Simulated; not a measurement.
**GaCuSe2 (I-III-VI2 or I-V-VI2 ordering on rocksalt lattice): maximally localised Wannier functions**

Aim: build maximally localised Wannier functions for GaCuSe2 (I-III-VI2 or I-V-VI2 ordering on rocksalt lattice) from several sets of trial orbitals, and check spreads and centres, and how well the models interpolate the bands. The runs, in order: PBE, anion s p, 6×6×6; PBE, anion s p, 4×4×4; PBE, anion s p, 8×8×8; PBE, anion p, 6×6×6; PBE, metal d and anion p, 6×6×6; PBE, metal d, 6×6×6; r2SCAN, anion s p, 6×6×6; r2SCAN, metal d, 6×6×6; r2SCAN, metal d and anion p, 6×6×6 (level, trial orbitals, Wannier mesh).

Method: plane waves, PAW.

2 further runs of the same task are left out: 2 that didn't finish.

**1. The system as given**

The structure is trigonal, space group R-3m (No. 166). Conventional cell: a = 3.717 Å, b = 3.717 Å, c = 18.221 Å, α = 90.00°, β = 90.00°, γ = 120.00°. Cu (site symmetry -3m) is surrounded by 6 Se at 2.61 Å. Around Ga (site symmetry -3m) lie 6 Se at 2.64 Å. Se (site symmetry 3m) is surrounded by 3 Cu at 2.61 Å and 3 Ga at 2.64 Å.

As a file:

```xyz
4
Lattice="1.8586 1.0731 6.0736 -1.8586 1.0731 6.0736 0.0000 -2.1461 6.0736" Properties=species:S:1:pos:R:3 pbc="T T T"
Cu    1.8586    1.0731    6.0736
Ga    0.0000    0.0000    9.1104
Se    0.0000    0.0000    4.5799
Se    0.0000    0.0000   13.6410
```

Cell and atoms come from an earlier r2SCAN relaxation. No spin polarisation is used; should the compound be magnetic, its bands and low-energy spectrum would differ.

**2. PBE, anion s p, 6×6×6**

input.yaml reads:

```yaml
crystal:
  lattice:
    - [1.8586133355, 1.0730709096, 6.0736081975]
    - [-1.8586133355, 1.0730709096, 6.0736081975]
    - [0.0, -2.1461418192, 6.0736081975]
  atoms:
    - { symbol: Cu, position: [1.0, 0.0, 0.0] }
    - { symbol: Ga, position: [0.5, 0.5, 0.5] }
    - { symbol: Se, position: [0.2513530218, 0.2513530218, 0.2513530218] }
    - { symbol: Se, position: [0.7486469782, 0.7486469782, 0.7486469782] }
kpoints:
  mp_grid: { grid: [6, 6, 6] }
  band_path:
    path:
      - [[0.0, 0.0, 0.0], [0.5, 0.5, 0.5], [0.8125233353157, 0.1874766646843, 0.5]]
      - [[0.5, -0.1874766646843, 0.1874766646843], [0.5, -1.634469107337e-16, 1.325057156981e-17], [0.0, 0.0, 0.0], [0.3437383323422, -0.3437383323422, 8.721355420607e-18]]
      - [[0.6562616676578, -4.417784978179e-17, 0.3437383323422], [0.5, 2.650114313962e-17, 0.5], [0.0, 0.0, 0.0]]
    npoints: 10
hamiltonian:
  xc: pbe
scf:
  occupations: { method: fermi_dirac, width: 0.02 }
  n_extra_bands: 6
output:
  forces: false
  stress: false
  eigenvalues: true
  wannier:
    kmesh: [6, 6, 6]
    projections: [{ species: Se, l: s, shell: 4 }, { species: Se, l: p, shell: 4 }]
    minimise: true
    write_hr: true
    conv_tol: 1.0e-08
    max_iter: 3000
```

Launch:

```console
$ dft run input.yaml --threads 4 --pin off --max-ram 3686MiB --backend cpu --events-out ev --progress --plain --runs-dir out
```

The log of the run:

```text
Warning: RAYON_NUM_THREADS=4 ignored (pool sized by the plan → 4); use --threads N
basis.fft_grid_basis auto: the FFT boxes are laid along the combinations [[1, 0, -1], [0, 1, -1], [0, 0, 1]] of the cell's own vectors, 3.717, 3.717 and 6.442 Å long. The dense box has 25×25×45 points. Along the cell's own vectors, as sized, it would have 45×45×45, 3.24 times as many. Of the 12 symmetry operations that the crystal satisfies within crystal.symmetry.tolerance (time reversal apart; of a slab, those that keep its plane) the dense box along the cell's own vectors carries 12, and the one as laid loses 8 of those. basis.fft_grid_basis: typed keeps the cell's own vectors: state it where this run's energies or levels are differenced outside the engine with another run's, or held beside a run that keeps those vectors.
scf.n_extra_bands = 6 over 32 filled bands (N_el = 64.0): the run solves 38 bands
Engine: dft, aarch64-unknown-linux-gnu
Pseudopotentials: kind: paw
Pseudopotential: Cu, paw, valence charge 19, recommended cutoff 420 eV (normal), Cu.paw
Pseudopotential: Ga, paw, valence charge 13, recommended cutoff 420 eV (normal), Ga.paw
Pseudopotential: Se, paw, valence charge 16, recommended cutoff 420 eV (normal), Se.paw
Functional definition: PBE
  parameter kappa = 0.804
  parameter beta = 0.06672455060314922
  exchange = pbe_x(kappa = kappa, mu = beta*pi^2/3)
  correlation = pbe_c(beta = beta)
Crystal: 4 atoms, lattice volume = 72.680 Å³
Basis set: ecut = 420 eV, 1443 PW (Γ), FFT grids on a1−a3, a2−a3, a3
Bands: 38, of which v1, the nominal top of the filled ones, is band 32 counted from 1 (31 counted from 0)
Symmetry: 12 space group operations
Space group: R-3m (ITA 166), of the structure as read, at distance tolerance 4.2e-5 Å
k-points: 32 of 216
Non-local potential: Cu, projectors of the file, l = 0: 3, l = 1: 2, l = 2: 3, l = 3: 1
Non-local potential: Ga, projectors of the file, l = 0: 2, l = 1: 2, l = 2: 3, l = 3: 1
Non-local potential: Se, projectors of the file, l = 0: 2, l = 1: 2, l = 2: 3, l = 3: 1
PAW form: soft (Blöchl's): semilocal exchange-correlation on the pseudo side does not see the compensation charge
PAW one-centre angular grid: Cu, 590 points (default); XC on 64 Gauss nodes
PAW one-centre angular grid: Ga, 590 points (default); XC on 64 Gauss nodes
PAW one-centre angular grid: Se, 590 points (default); XC on 64 Gauss nodes
Initial density: superposition of atomic densities (neutral atoms: chi_scale 0, normalization atom), corrected by the library's trained network
Initial wavefunctions: pseudopotential atomic-orbital guess
Functional: x = pbe(κ = 0.804, μ = 0.2195149727645171), c = pbe(β = 0.06672455060314922)
SCF iter   1: F=—  HF=-21347.292080 eV  |F-HF|=—  |Δ(HF+E_count)|=         —  Δρ=3.85e-3  dr2=5.93e-3  ethr=1.77e-3  ⟨swp⟩=5.2  Hψ=4276  notcnv=0
preconditioner: auto → Kerker (q_TF=auto, 2.671 Å⁻¹)  [metal: Δε(μ)=0.044 eV  Ē_g=12.047 eV  σ=0.020 eV  W_gap=0.45  n_scr=28 (ndim 8)  ℏωp=26.1 eV  f_vac=0.006  D(μ)=2.72/eV (n_scr^D=22)]
SCF iter   2: F=—  HF=-21347.291637 eV  |F-HF|=—  |Δ(HF+E_count)|=   4.43e-4  Δρ=1.75e-3  dr2=1.61e-3  ethr=9.26e-6  ⟨swp⟩=2.0  Hψ=2128  notcnv=0  defer=40
SCF iter   3: F=—  HF=-21347.291446 eV  |F-HF|=—  |Δ(HF+E_count)|=   1.92e-4  Δρ=1.05e-3  dr2=5.65e-4  ethr=2.52e-6  ⟨swp⟩=2.1  Hψ=1511  notcnv=0  defer=40
SCF iter   4: F=—  HF=-21347.291332 eV  |F-HF|=—  |Δ(HF+E_count)|=   1.13e-4  Δρ=1.79e-4  dr2=3.48e-5  ethr=8.83e-7  ⟨swp⟩=2.0  Hψ=1509  notcnv=0  defer=40
SCF iter   5: F=—  HF=-21347.291340 eV  |F-HF|=—  |Δ(HF+E_count)|=   7.31e-6  Δρ=8.95e-5  dr2=1.32e-5  ethr=5.44e-8  ⟨swp⟩=2.2  Hψ=1855  notcnv=0  defer=40
SCF iter   6: F=—  HF=-21347.291339 eV  |F-HF|=—  |Δ(HF+E_count)|=   4.82e-7  Δρ=3.31e-5  dr2=1.80e-6  ethr=2.07e-8  ⟨swp⟩=2.2  Hψ=1958  notcnv=0  defer=40
SCF iter   7: F=—  HF=-21347.291339 eV  |F-HF|=—  |Δ(HF+E_count)|=   3.91e-7  Δρ=1.79e-5  dr2=6.82e-7  ethr=2.82e-9  ⟨swp⟩=2.0  Hψ=2073  notcnv=0  defer=40
SCF iter   8: F=—  HF=-21347.291339 eV  |F-HF|=—  |Δ(HF+E_count)|=   6.37e-8  Δρ=1.11e-5  dr2=1.29e-7  ethr=1.07e-9  ⟨swp⟩=2.0  Hψ=1731  notcnv=0  defer=40
SCF iter   9: F=-21347.291339 eV  HF=-21347.291339 eV  |F-HF|=1.82e-8  |Δ(HF+E_count)|=   3.06e-8  Δρ=3.72e-6  dr2=1.69e-8  ethr=1.56e-10  ⟨swp⟩=6.1  Hψ=3644  notcnv=0
SCF 1 converged in 9 iterations: F = -21347.291339 eV  dr2 = 1.69e-8
NSCF: frozen V_eff on 73 k-points
NSCF: frozen V_eff on 35 k-points
WARN: eigensolver did not converge (k=0): 1 band(s) unlocked after 20 sweeps at ethr=1.61e-12 eV (storage-precision floor; scheduled 1.00e-12 eV) (lowest unlocked band 37, counted from 0; max residual 5.58e-6 eV among the unlocked bands, 5.58e-6 eV over every band; other slots of this pass that fall short are told together in one closing line; warning suppressed until the next SCF loop or pass starts)
the Wannier pass solved 35 of the 216 points of its mesh, and has the states at the others by symmetry: states obtained by the crystal's operations at points that were solved too leave a residual of 3.72e-13 eV (read by the count's bands and the next), within 8.33e-6 eV
NSCF: frozen V_eff on 35 k-points
the Wannier pass solved 35 of the 216 points of its mesh, and has the states at the others by symmetry: states obtained by the crystal's operations at points that were solved too leave a residual of 4.18e-13 eV (read by the count's bands and the next), within 8.33e-6 eV
SCF converged after 9 iterations
Free energy (F): -21347.291339 eV
Harris-Foulkes:  -21347.291339 eV  (|F-HF|=1.82e-8)
Internal energy: -21347.287485 eV  (E = F + TS)
E sigma→0 (E₀):  -21347.289412 eV
Entropy (-TS):   -0.003854 eV (-0.963 meV/atom)
Fermi energy:    11.212941 eV
--- Per-component energies (eV) ---
  E_band       = -1144.203753
  E_kinetic    = 652.793703
  E_local      = -10976.651286  (includes V_loc(G=0)·N_el)
  E_nonlocal   = -366.843252
  E_hartree    = 5177.895918
  E_xc         = -366.074262
  E_vxc        = -368.698424  (∫ρ·V_xc dr)
  E_paw        = -7482.735321  (= ΣΔE_a)
  E_vpaw       = -440.601373  (= ΣTr[D̂ρ^β])
  E_aug_tail   = -0.001126  (compensation charges beyond the density's cutoff)
  E_ewald      = -7985.671859
  E_smearing   = -0.003854  (= −TS)
  E_closure    = 0.000000  (closes the sum)
  Σ components = -21347.291339   (vs F -21347.291339, Δ=0.00e0)
--- Band table (eV; the first three rows and the last of 32) ---
  k-point 0: bands = ["-100.8206", "-58.2373", "-58.2041", "-58.2041", "-36.5044", "-36.5044", "-36.5043", "-36.5043", "-36.5008", "-36.5008", "-36.4999", "-36.4999", "-36.4984", "-36.4981", "-3.6578", "-3.6578", "-3.6278", "-3.6028", "-3.6028", "-3.5154", "-1.9165", "3.8342", "8.0092", "8.0092", "8.9547", "8.9592", "8.9592", "10.2115", "10.2115", "10.2199", "11.2462", "11.2462", "11.3989", "13.9747", "15.3031", "15.3031", "17.5256", "19.4145"]
  k-point 1: bands = ["-100.8206", "-58.2373", "-58.2042", "-58.2041", "-36.5044", "-36.5043", "-36.5042", "-36.5041", "-36.5008", "-36.5007", "-36.5000", "-36.5000", "-36.4983", "-36.4980", "-3.7222", "-3.6519", "-3.6200", "-3.6088", "-3.5993", "-3.2267", "-1.7243", "4.1851", "7.3887", "7.9713", "8.0904", "8.8335", "8.9518", "9.1030", "9.4737", "10.1010", "10.4297", "10.7485", "13.1310", "14.1996", "15.9553", "16.2264", "17.6670", "18.1477"]
  k-point 2: bands = ["-100.8206", "-58.2373", "-58.2045", "-58.2042", "-36.5045", "-36.5043", "-36.5039", "-36.5038", "-36.5007", "-36.5005", "-36.5003", "-36.5001", "-36.4980", "-36.4978", "-3.8305", "-3.6465", "-3.6242", "-3.5989", "-3.5855", "-2.4619", "-1.4054", "4.6643", "6.1751", "6.3926", "7.7621", "8.1402", "8.8284", "8.9594", "9.2526", "9.7243", "10.1748", "10.2876", "12.2496", "13.8930", "16.4594", "17.3943", "17.4674", "18.4373"]
  k-point 31: bands = ["-100.8206", "-58.2373", "-58.2041", "-58.2041", "-36.5044", "-36.5044", "-36.5044", "-36.5044", "-36.5004", "-36.5004", "-36.5003", "-36.5003", "-36.4983", "-36.4983", "-3.6576", "-3.6576", "-3.6278", "-3.6028", "-3.6028", "-3.0067", "-2.6989", "5.7013", "6.6752", "8.0066", "8.0066", "8.9541", "8.9541", "9.2268", "10.2803", "10.2803", "11.0540", "11.0540", "13.5209", "14.2459", "16.2624", "16.2624", "17.2294", "18.1570"]
Wannier search: line search 1 of at most 3000: gauge-dependent spread (as the search counts it) 5.0153479 Å², largest recent change 3.7e-1 Å² and fall left 1.7e-3 Å² against conv_tol 1.0e-8 Å², 0 stops escaped
```

Wall time 6.7 s (4 threads of Arm Neoverse V2, shared host); peak memory 0.57 GiB.

The eigensolver's warning concerns residuals under 0.0001 eV, too small to move the results.

wannier.win, as written (k points left out):

```
! dft wannier90 interface
! projections by site (counted from 0) and shell: 2 4S, 3 4S, 2 4P, 3 4P
! states of the run's bands (counted from 1): 20-21, combinations of 22-33
! their least projectability: 0.7144
num_bands = 8
num_wann  = 8
num_iter  = 2000
conv_tol = 1e-8
conv_window = 5
guiding_centres = true
write_hr = true

begin unit_cell_cart
Ang
  1.8586133355256749  1.0730709095851763  6.0736081975
  -1.8586133355256749  1.0730709095851763  6.0736081975
  0.0  -2.1461418191703534  6.0736081975
end unit_cell_cart

begin atoms_frac
Cu  1.0  0.0  0.0
Ga  0.5  0.5  0.5
Se  0.2513530218  0.2513530218  0.2513530218
Se  0.7486469782  0.7486469782  0.7486469782
end atoms_frac

mp_grid = 6 6 6
```

wannier.win names the bands that the functions span: 20-21, combinations of 22-33 (counted from 1; 32 are filled by count, though the bands overlap). Combinations are drawn from entangled bands, so such a model needn't follow any one band.

The head of wannier.spreads.toml:

```toml
omega_i_ang2 = 25.470170853130128
omega_d_ang2 = 0.024457563662831538
omega_od_ang2 = 2.8009858176586824
omega_total_ang2 = 28.29561423445164
least_projectability = 0.7144075759338625
b_vectors_match_mmn = true
n_iter = 35
converged = true
rejected_fitted_steps = 0
```

The functions (centres in Å, on-site energies from the highest level of the last filled band):

```csv
n,x,y,z,spread (Å²),on-site (eV),nearest atoms,distance (Å)
1,0.000,0.000,5.046,3.510,-6.235,Se3,0.47
2,0.000,0.000,13.174,3.510,-6.235,Se4,0.47
3,-0.498,-0.288,4.318,3.546,-6.056,Se3,0.63
4,0.498,-0.288,4.318,3.546,-6.056,Se3,0.63
5,0.000,0.575,4.318,3.546,-6.056,Se3,0.63
6,-0.498,0.288,13.903,3.546,-6.056,Se4,0.63
7,0.498,0.288,13.903,3.546,-6.056,Se4,0.63
8,0.000,-0.575,13.903,3.546,-6.056,Se4,0.63
```

The largest hoppings ⟨m, 0|H|n, R⟩, one of each Hermitian pair (signs follow the phases of the functions):

```csv
m,n,R,distance (Å),t (eV)
1,5,0 0 0,0.93,-2.402
2,7,0 0 0,0.93,-2.402
2,8,0 0 0,0.93,2.402
1,3,0 0 0,0.93,2.402
1,4,0 0 0,0.93,-2.402
2,6,0 0 0,0.93,-2.402
7,8,0 0 0,1.00,2.330
3,5,0 0 0,1.00,2.330
4,5,0 0 0,1.00,-2.330
6,7,0 0 0,1.00,-2.330
6,8,0 0 0,1.00,2.330
3,4,0 0 0,1.00,2.330
7,8,1 0 -1,2.72,0.884
5,3,1 0 -1,2.72,0.884
```

Interpolated bands at the corners of the path, eV from the highest level of the last filled band:

```csv
point,e1,e2,e3,e4,e5,e6,e7,e8
Γ,-14.91,-13.31,-7.56,-1.18,-1.18,-1.18,-0.22,-0.22
T,-14.40,-14.09,-5.68,-4.68,-1.11,-1.11,-0.43,-0.43
H_2,-12.85,-12.78,-6.65,-5.81,-4.81,-4.66,-2.69,-2.60
H_0,-12.85,-12.78,-6.65,-5.81,-4.81,-4.66,-2.69,-2.60
L,-13.19,-12.83,-6.95,-6.07,-4.35,-3.51,-2.46,-2.21
Γ,-14.91,-13.31,-7.56,-1.18,-1.18,-1.18,-0.22,-0.22
S_0,-12.85,-12.77,-6.92,-5.64,-5.21,-4.34,-3.22,-2.37
S_2,-12.85,-12.77,-6.92,-5.64,-5.21,-4.34,-3.22,-2.37
F,-13.31,-12.66,-7.67,-6.04,-3.31,-3.31,-0.19,-0.13
Γ,-14.91,-13.31,-7.56,-1.18,-1.18,-1.18,-0.22,-0.22
```

Along the path each interpolated band stays within 0.02, 0.01, 0.75, 0.33, 0.35, 0.42, 0.61, 0.43 eV of the nearest computed level, from the lowest band up.

**3. PBE, anion s p, 4×4×4**

input.yaml, as its differences from that of step 2:

```diff
@@ -28,3 +28,3 @@
   wannier:
-    kmesh: [6, 6, 6]
+    kmesh: [4, 4, 4]
     projections: [{ species: Se, l: s, shell: 4 }, { species: Se, l: p, shell: 4 }]
```

Launch:

```console
$ dft run input.yaml --threads 4 --pin off --max-ram 3686MiB --backend cpu --events-out ev --progress --plain --runs-dir out
```

The log of the run (excerpt; [...] marks lines left out):

```text
Warning: RAYON_NUM_THREADS=4 ignored (pool sized by the plan → 4); use --threads N
[...]
scf.n_extra_bands = 6 over 32 filled bands (N_el = 64.0): the run solves 38 bands
[...]
[... 5 set-up lines as earlier in the session ...]
[...]
Crystal: 4 atoms, lattice volume = 72.680 Å³
[...]
WARN: eigensolver did not converge (k=0): 1 band(s) unlocked after 20 sweeps at ethr=1.61e-12 eV (storage-precision floor; scheduled 1.00e-12 eV) (lowest unlocked band 37, counted from 0; max residual 5.58e-6 eV among the unlocked bands, 5.58e-6 eV over every band; other slots of this [...]
the Wannier pass solved 16 of the 64 points of its mesh, and has the states at the others by symmetry: states obtained by the crystal's operations at points that were solved too leave a residual of 4.46e-13 eV (read by the count's bands and the next), within 8.33e-6 eV
SCF converged after 9 iterations
Free energy (F): -21347.291339 eV
[...]
E sigma→0 (E₀):  -21347.289412 eV
Entropy (-TS):   -0.003854 eV (-0.963 meV/atom)
Fermi energy:    11.212941 eV
[...]
--- Band table (eV; the first three rows and the last of 32) ---
[...]
Wannier search: line search 1 of at most 3000: gauge-dependent spread (as the search counts it) 4.6882065 Å², largest recent change 2.5e-1 Å² and fall left 2.0e-3 Å² against conv_tol 1.0e-8 Å², 0 stops escaped
```

Wall time 4.2 s (4 threads of Arm Neoverse V2, shared host); peak memory 0.42 GiB.

The eigensolver's warning concerns residuals under 0.0001 eV, too small to move the results.

wannier.win names the bands that the functions span: 20-21, combinations of 22-33 (counted from 1; 32 are filled by count, though the bands overlap). Combinations are drawn from entangled bands, so such a model needn't follow any one band.

The head of wannier.spreads.toml:

```toml
omega_i_ang2 = 18.189165397282153
omega_d_ang2 = 0.019847724377098364
omega_od_ang2 = 2.6397797900718833
omega_total_ang2 = 20.848792911731135
least_projectability = 0.7500682040474508
b_vectors_match_mmn = true
n_iter = 35
converged = true
rejected_fitted_steps = 0
```

The functions (centres in Å, on-site energies from the highest level of the last filled band):

```csv
n,x,y,z,spread (Å²),on-site (eV),nearest atoms,distance (Å)
1,-0.517,-0.299,4.325,2.562,-6.044,Se3,0.65
2,0.517,0.299,13.896,2.562,-6.044,Se4,0.65
3,0.000,0.598,4.325,2.562,-6.044,Se3,0.65
4,0.517,-0.299,4.325,2.562,-6.044,Se3,0.65
5,0.000,0.000,5.047,2.739,-6.238,Se3,0.47
6,0.000,-0.598,13.896,2.562,-6.044,Se4,0.65
7,-0.517,0.299,13.896,2.562,-6.044,Se4,0.65
8,0.000,0.000,13.174,2.739,-6.238,Se4,0.47
```

Along the path each interpolated band stays within 0.04, 0.03, 0.78, 0.40, 0.41, 0.44, 0.49, 0.51 eV of the nearest computed level, from the lowest band up.

**4. PBE, anion s p, 8×8×8**

input.yaml, as its differences from that of step 3:

```diff
@@ -28,3 +28,3 @@
   wannier:
-    kmesh: [4, 4, 4]
+    kmesh: [8, 8, 8]
     projections: [{ species: Se, l: s, shell: 4 }, { species: Se, l: p, shell: 4 }]
```

Launch:

```console
$ dft run input.yaml --threads 4 --pin off --max-ram 3686MiB --backend cpu --events-out ev --progress --plain --runs-dir out
```

The log of the run (excerpt; [...] marks lines left out):

```text
Warning: RAYON_NUM_THREADS=4 ignored (pool sized by the plan → 4); use --threads N
[...]
scf.n_extra_bands = 6 over 32 filled bands (N_el = 64.0): the run solves 38 bands
[...]
[... 5 set-up lines as earlier in the session ...]
[...]
Crystal: 4 atoms, lattice volume = 72.680 Å³
[...]
WARN: eigensolver did not converge (k=0): 1 band(s) unlocked after 20 sweeps at ethr=1.61e-12 eV (storage-precision floor; scheduled 1.00e-12 eV) (lowest unlocked band 37, counted from 0; max residual 5.58e-6 eV among the unlocked bands, 5.58e-6 eV over every band; other slots of this [...]
the Wannier pass solved 68 of the 512 points of its mesh, and has the states at the others by symmetry: states obtained by the crystal's operations at points that were solved too leave a residual of 4.32e-13 eV (read by the count's bands and the next), within 8.33e-6 eV
SCF converged after 9 iterations
Free energy (F): -21347.291339 eV
[...]
E sigma→0 (E₀):  -21347.289412 eV
Entropy (-TS):   -0.003854 eV (-0.963 meV/atom)
Fermi energy:    11.212941 eV
[...]
--- Band table (eV; the first three rows and the last of 32) ---
[...]
Wannier search: line search 1 of at most 3000: gauge-dependent spread (as the search counts it) 5.1082208 Å², largest recent change 4.9e-1 Å² and fall left 1.6e-3 Å² against conv_tol 1.0e-8 Å², 0 stops escaped
```

It took 12 s on 4 threads of Arm Neoverse V2, shared host; peak memory 0.94 GiB.

The eigensolver's warning concerns residuals under 0.0001 eV, too small to move the results.

wannier.win names the bands that the functions span: 20-21, combinations of 22-33 (counted from 1; 32 are filled by count, though the bands overlap). Combinations are drawn from entangled bands, so such a model needn't follow any one band.

The head of wannier.spreads.toml:

```toml
omega_i_ang2 = 30.244478891717563
omega_d_ang2 = 0.027073223691537283
omega_od_ang2 = 2.8280561228817502
omega_total_ang2 = 33.09960823829085
least_projectability = 0.74064634714559
b_vectors_match_mmn = true
n_iter = 35
converged = true
rejected_fitted_steps = 0
```

The functions (centres in Å, on-site energies from the highest level of the last filled band):

```csv
n,x,y,z,spread (Å²),on-site (eV),nearest atoms,distance (Å)
1,0.000,0.000,5.035,4.007,-6.222,Se3,0.46
2,0.000,0.000,13.186,4.007,-6.222,Se4,0.46
3,-0.489,-0.282,4.318,4.181,-6.068,Se3,0.62
4,0.489,-0.282,4.318,4.181,-6.068,Se3,0.62
5,0.000,0.564,4.318,4.181,-6.068,Se3,0.62
6,-0.489,0.282,13.903,4.181,-6.068,Se4,0.62
7,0.489,0.282,13.903,4.181,-6.068,Se4,0.62
8,0.000,-0.564,13.903,4.181,-6.068,Se4,0.62
```

Along the path each interpolated band stays within 0.01, 0.01, 0.77, 0.29, 0.42, 0.45, 0.38, 0.52 eV of the nearest computed level, from the lowest band up.

(Part 1 of 4 ends here.)
